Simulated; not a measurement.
# An S vacancy in spinel CdIn2S4, 55 atoms, charge +2

How high is the barrier for this jump? The start is relaxed, a band joins it to the far end, and PBEsol and HSE06 are the levels used.

Program: an electronic-structure code, PAW, plane waves. These are calculated values, not measurements.

## 1. Starting point

55 atoms (8 Cd, 16 In, 31 S); a = 10.849 Å, b = 10.849 Å, c = 10.849 Å, α = 90.00°, β = 90.00°, γ = 90.00°. All atoms were shaken off their sites by about 0.02 Å along each axis. Defect site 1: (0.491, 0.491, 0.259).

Plan of the steps: (2) PBEsol relaxation at the single k point (¼, ¼, ¼), on 1 × NVIDIA GB200 with 8 threads of Arm Neoverse-V2; (3) HSE06 single point at the single k point (¼, ¼, ¼), on 1 × NVIDIA GB200 with 8 threads of Arm Neoverse-V2; (4) PBEsol band at the single k point (¼, ¼, ¼), on 1 × NVIDIA GB200 with 8 threads of Arm Neoverse-V2; (5) HSE06 single point at the single k point (¼, ¼, ¼), on 1 × NVIDIA GB200 with 8 threads of Arm Neoverse-V2.

## 2. Relaxation of the positions (PBEsol)

Contents of in.yaml:

```yaml
crystal:
  lattice:
    - [10.849486, 0.000000, 0.000000]
    - [0.000000, 10.849486, 0.000000]
    - [0.000000, 0.000000, 10.849486]
  atoms:
    - { symbol: Cd, position: [0.872207, 0.371404, 0.373293] }
    - { symbol: Cd, position: [0.373847, 0.877196, 0.374715] }
    - { symbol: Cd, position: [0.376666, 0.374890, 0.874731] }
    - { symbol: Cd, position: [0.127454, 0.127698, 0.125575] }
    - { symbol: Cd, position: [0.875103, 0.872270, 0.874242] }
    - { symbol: Cd, position: [0.621397, 0.628471, 0.126892] }
    - { symbol: Cd, position: [0.623027, 0.124384, 0.624110] }
    - { symbol: Cd, position: [0.126622, 0.624754, 0.624174] }
    - { symbol: In, position: [0.501296, 0.000686, 0.999327] }
    - { symbol: In, position: [0.746988, 0.249802, 0.001618] }
    - { symbol: In, position: [0.750143, 0.000050, 0.252468] }
    - { symbol: In, position: [0.000500, 0.501358, 0.996829] }
    - { symbol: In, position: [0.247285, 0.749443, 0.002489] }
    - { symbol: In, position: [0.997940, 0.002115, 0.499851] }
    - { symbol: In, position: [0.496521, 0.500714, 0.499703] }
    - { symbol: In, position: [0.251175, 0.251161, 0.504096] }
    - { symbol: In, position: [0.250681, 0.501551, 0.250862] }
    - { symbol: In, position: [0.497825, 0.250964, 0.251475] }
    - { symbol: In, position: [0.750396, 0.753898, 0.498837] }
    - { symbol: In, position: [0.252037, 0.997352, 0.754404] }
    - { symbol: In, position: [0.746948, 0.499068, 0.751071] }
    - { symbol: In, position: [0.996775, 0.747633, 0.248038] }
    - { symbol: In, position: [0.002222, 0.249622, 0.749541] }
    - { symbol: In, position: [0.500052, 0.749356, 0.749271] }
    - { symbol: S, position: [0.506004, 0.013077, 0.243068] }
    - { symbol: S, position: [0.742637, 0.237243, 0.240360] }
    - { symbol: S, position: [0.512424, 0.240796, 0.007341] }
    - { symbol: S, position: [0.743302, 0.006470, 0.008572] }
    - { symbol: S, position: [0.010998, 0.506387, 0.242414] }
    - { symbol: S, position: [0.242950, 0.738575, 0.238745] }
    - { symbol: S, position: [0.008772, 0.741531, 0.010199] }
    - { symbol: S, position: [0.241623, 0.505947, 0.010460] }
    - { symbol: S, position: [0.011393, 0.010606, 0.745488] }
    - { symbol: S, position: [0.241880, 0.242466, 0.741338] }
    - { symbol: S, position: [0.006622, 0.241873, 0.510284] }
    - { symbol: S, position: [0.242080, 0.009867, 0.505457] }
    - { symbol: S, position: [0.260127, 0.259458, 0.260336] }
    - { symbol: S, position: [0.492384, 0.261360, 0.490945] }
    - { symbol: S, position: [0.259789, 0.490602, 0.491087] }
    - { symbol: S, position: [0.508236, 0.508479, 0.739825] }
    - { symbol: S, position: [0.739284, 0.738199, 0.742119] }
    - { symbol: S, position: [0.510350, 0.740276, 0.508805] }
    - { symbol: S, position: [0.745769, 0.510007, 0.508913] }
    - { symbol: S, position: [0.757760, 0.759591, 0.261666] }
    - { symbol: S, position: [0.989801, 0.991466, 0.259956] }
    - { symbol: S, position: [0.991160, 0.757096, 0.490193] }
    - { symbol: S, position: [0.758436, 0.992782, 0.487953] }
    - { symbol: S, position: [0.759639, 0.255405, 0.761407] }
    - { symbol: S, position: [0.988632, 0.489486, 0.762700] }
    - { symbol: S, position: [0.991772, 0.257405, 0.992581] }
    - { symbol: S, position: [0.762113, 0.491716, 0.991520] }
    - { symbol: S, position: [0.261669, 0.760112, 0.761620] }
    - { symbol: S, position: [0.488739, 0.991146, 0.754367] }
    - { symbol: S, position: [0.490805, 0.762496, 0.988912] }
    - { symbol: S, position: [0.259625, 0.991363, 0.990217] }
  symmetry: { detect: false }
kpoints:
  mp_grid: { grid: [1, 1, 1], shift: [0.25, 0.25, 0.25] }
hamiltonian:
  xc: pbesol
total_charge: 2
scf:
  occupations: { method: fermi_dirac, width: 0.01 }
relax:
  f_tol: 0.03
  max_steps: 80
  escape_saddle: false
  adjacent_minimum: "off"
output:
  forces: true
  eigenvalues: true
  populations: true
  charged_corrections: { epsilon: 17 }
```

Run with:

```
$ dft run in.yaml --threads 8 --pin off --max-ram 118750MiB --runs-dir r --events-out ev --progress --plain --backend cuda --devices 0, --max-vram 170GiB
```

The log of this run was not kept. Its report gave:

| item | value |
| --- | --- |
| plane waves | 24885 |
| k points | 1 |
| bands | 332 |
| electrons | 552 |
| SCF iterations of the last step | 7 |
| free energy (eV) | -181360.0333 |
| E at zero smearing (eV) | -181360.0333 |
| Fermi energy (eV) | 7.624 |
| largest force (eV/Å) | 0.024 on atom 6 |
| monopole term (eV) | 0.443 |

Run time: 5.4 s. Hardware: 1 × NVIDIA GB200 with 8 threads of Arm Neoverse-V2, shared host; peak host memory 2 GiB.

Recorded steps of the relaxation:

| accepted step | energy change (eV) | largest force component (eV/Å) | SCF cycles |
| --- | --- | --- | --- |
| 1 | 0.000 | 1.469 | 8 |
| 2 | -1.162 | 0.494 | 5 |
| 3 | -1.443 | 0.300 | 6 |
| 4 | -1.572 | 0.158 | 6 |
| 5 | -1.619 | 0.050 | 7 |
| 6 | -1.624 | 0.016 | 7 |

Largest shifts, less the median shift:

| atom | shift (Å) | dx | dy | dz |
| --- | --- | --- | --- | --- |
| Cd6 | 0.809 | 0.506 | 0.425 | -0.466 |
| In18 | 0.365 | -0.005 | -0.364 | 0.023 |
| In15 | 0.363 | 0.009 | -0.043 | 0.360 |
| In17 | 0.361 | -0.356 | -0.052 | 0.030 |
| S25 | 0.255 | 0.039 | -0.251 | -0.029 |
| S29 | 0.226 | -0.223 | 0.030 | -0.023 |
| S40 | 0.225 | 0.022 | 0.014 | 0.223 |
| Cd2 | 0.139 | -0.050 | -0.111 | 0.066 |

Distances from the vacant site:

| atom | before (Å) | after (Å) | own shift (Å) |
| --- | --- | --- | --- |
| In17 | 2.609 | 2.962 | 0.360 |
| In18 | 2.604 | 2.963 | 0.360 |
| In15 | 2.612 | 2.966 | 0.357 |
| Cd6 | 2.511 | 3.322 | 0.814 |
| S37 | 3.543 | 3.459 | 0.089 |
| S38 | 3.537 | 3.467 | 0.071 |
| S39 | 3.550 | 3.467 | 0.085 |
| S32 | 3.823 | 3.786 | 0.075 |

Top filled level 6.563 eV, lowest empty level 8.683 eV: 2.12 eV apart at the single k point (¼, ¼, ¼).

## 3. HSE06 on the final geometry

Contents of in.yaml:

```yaml
crystal:
  lattice:
    - [10.849486, 0.000000, 0.000000]
    - [0.000000, 10.849486, 0.000000]
    - [0.000000, 0.000000, 10.849486]
  atoms:
    - { symbol: Cd, position: [0.867457, 0.369191, 0.380289] }
    - { symbol: Cd, position: [0.369160, 0.867386, 0.380391] }
    - { symbol: Cd, position: [0.369090, 0.369138, 0.882036] }
    - { symbol: Cd, position: [0.128099, 0.128124, 0.122996] }
    - { symbol: Cd, position: [0.878063, 0.877989, 0.871239] }
    - { symbol: Cd, position: [0.668017, 0.668024, 0.083480] }
    - { symbol: Cd, position: [0.628038, 0.127673, 0.623740] }
    - { symbol: Cd, position: [0.127842, 0.627956, 0.623573] }
    - { symbol: In, position: [0.499951, 0.000426, 0.995520] }
    - { symbol: In, position: [0.750908, 0.244074, 0.999593] }
    - { symbol: In, position: [0.754579, 0.000603, 0.250340] }
    - { symbol: In, position: [0.000513, 0.499952, 0.995519] }
    - { symbol: In, position: [0.244150, 0.750829, 0.999613] }
    - { symbol: In, position: [0.000742, 0.000743, 0.499809] }
    - { symbol: In, position: [0.497274, 0.497143, 0.532449] }
    - { symbol: In, position: [0.249950, 0.249902, 0.500345] }
    - { symbol: In, position: [0.217842, 0.497196, 0.253203] }
    - { symbol: In, position: [0.497295, 0.217800, 0.253139] }
    - { symbol: In, position: [0.750951, 0.750851, 0.506189] }
    - { symbol: In, position: [0.250023, 0.000520, 0.749716] }
    - { symbol: In, position: [0.754564, 0.499985, 0.749640] }
    - { symbol: In, position: [0.000702, 0.754570, 0.250332] }
    - { symbol: In, position: [0.000602, 0.250086, 0.749680] }
    - { symbol: In, position: [0.500012, 0.754552, 0.749538] }
    - { symbol: S, position: [0.509604, 0.990404, 0.239917] }
    - { symbol: S, position: [0.734005, 0.240769, 0.240943] }
    - { symbol: S, position: [0.509727, 0.240901, 0.016170] }
    - { symbol: S, position: [0.740439, 0.006032, 0.009766] }
    - { symbol: S, position: [0.990445, 0.509592, 0.239905] }
    - { symbol: S, position: [0.240875, 0.733882, 0.240963] }
    - { symbol: S, position: [0.006093, 0.740465, 0.009766] }
    - { symbol: S, position: [0.240997, 0.509602, 0.016247] }
    - { symbol: S, position: [0.010774, 0.010768, 0.739400] }
    - { symbol: S, position: [0.241368, 0.241355, 0.739739] }
    - { symbol: S, position: [0.010570, 0.241813, 0.508692] }
    - { symbol: S, position: [0.241808, 0.010571, 0.508704] }
    - { symbol: S, position: [0.265332, 0.265275, 0.257843] }
    - { symbol: S, position: [0.492524, 0.264919, 0.485402] }
    - { symbol: S, position: [0.264946, 0.492466, 0.485440] }
    - { symbol: S, position: [0.510211, 0.510173, 0.759956] }
    - { symbol: S, position: [0.740423, 0.740381, 0.744202] }
    - { symbol: S, position: [0.509574, 0.734053, 0.509305] }
    - { symbol: S, position: [0.734213, 0.509476, 0.509367] }
    - { symbol: S, position: [0.762376, 0.762286, 0.263115] }
    - { symbol: S, position: [0.994581, 0.994514, 0.259128] }
    - { symbol: S, position: [0.990664, 0.759561, 0.490334] }
    - { symbol: S, position: [0.759608, 0.990561, 0.490340] }
    - { symbol: S, position: [0.759677, 0.260105, 0.759994] }
    - { symbol: S, position: [0.994377, 0.490920, 0.755630] }
    - { symbol: S, position: [0.990428, 0.259886, 0.990786] }
    - { symbol: S, position: [0.761507, 0.487976, 0.988373] }
    - { symbol: S, position: [0.260137, 0.759571, 0.760010] }
    - { symbol: S, position: [0.490837, 0.994326, 0.755585] }
    - { symbol: S, position: [0.488002, 0.761429, 0.988270] }
    - { symbol: S, position: [0.259933, 0.990381, 0.990801] }
  symmetry: { detect: false }
kpoints:
  mp_grid: { grid: [1, 1, 1], shift: [0.25, 0.25, 0.25] }
hamiltonian:
  xc: hse06
total_charge: 2
scf:
  occupations: { method: fermi_dirac, width: 0.01 }
output:
  forces: true
  eigenvalues: true
  populations: true
  charged_corrections: { epsilon: 17 }
  eigenstates: { kpoints: [[0.25, 0.25, 0.25]], e_range: [-6.0, 6.0], localisation: true }
```

Run with:

```
$ dft run in.yaml --threads 8 --pin off --max-ram 118750MiB --runs-dir r --events-out ev --progress --plain --backend cuda --devices 0, --max-vram 170GiB
```

From the report of the run (the log itself wasn't saved):

| item | value |
| --- | --- |
| plane waves | 24885 |
| k points | 1 |
| bands | 332 |
| electrons | 552 |
| SCF iterations | 19 |
| outer exchange loops | 2 |
| free energy (eV) | -183725.4796 |
| E at zero smearing (eV) | -183725.4796 |
| Fermi energy (eV) | 7.613 |
| largest force (eV/Å) | 0.166 on atom 29 |
| monopole term (eV) | 0.443 |

It took 18 s on 1 × NVIDIA GB200 with 8 threads of Arm Neoverse-V2, shared host; peak host memory 3.9 GiB.

Spacing of the frontier levels at the single k point (¼, ¼, ¼): 3.18 eV (6.024 to 9.200 eV).

Frontier states and how far they spread:

| level (eV) | spin | filling | atoms sharing it | main element | its share | largest atom |
| --- | --- | --- | --- | --- | --- | --- |
| -0.24 | both | 2.00 | 22.3 | S | 0.90 | – |
| -0.11 | both | 2.00 | 27.7 | S | 0.89 | – |
| -0.10 | both | 2.00 | 28.0 | S | 0.90 | – |
| -0.05 | both | 2.00 | 29.6 | S | 0.90 | – |
| -0.02 | both | 2.00 | 30.7 | S | 0.90 | – |
| 0.00 | both | 2.00 | 15.6 | S | 0.90 | S34 (0.10) |
| 3.18 | both | 0.00 | 33.5 | S | 0.50 | – |
| 3.28 | both | 0.00 | 27.9 | S | 0.52 | – |


(Continued in part 2 of 2.)
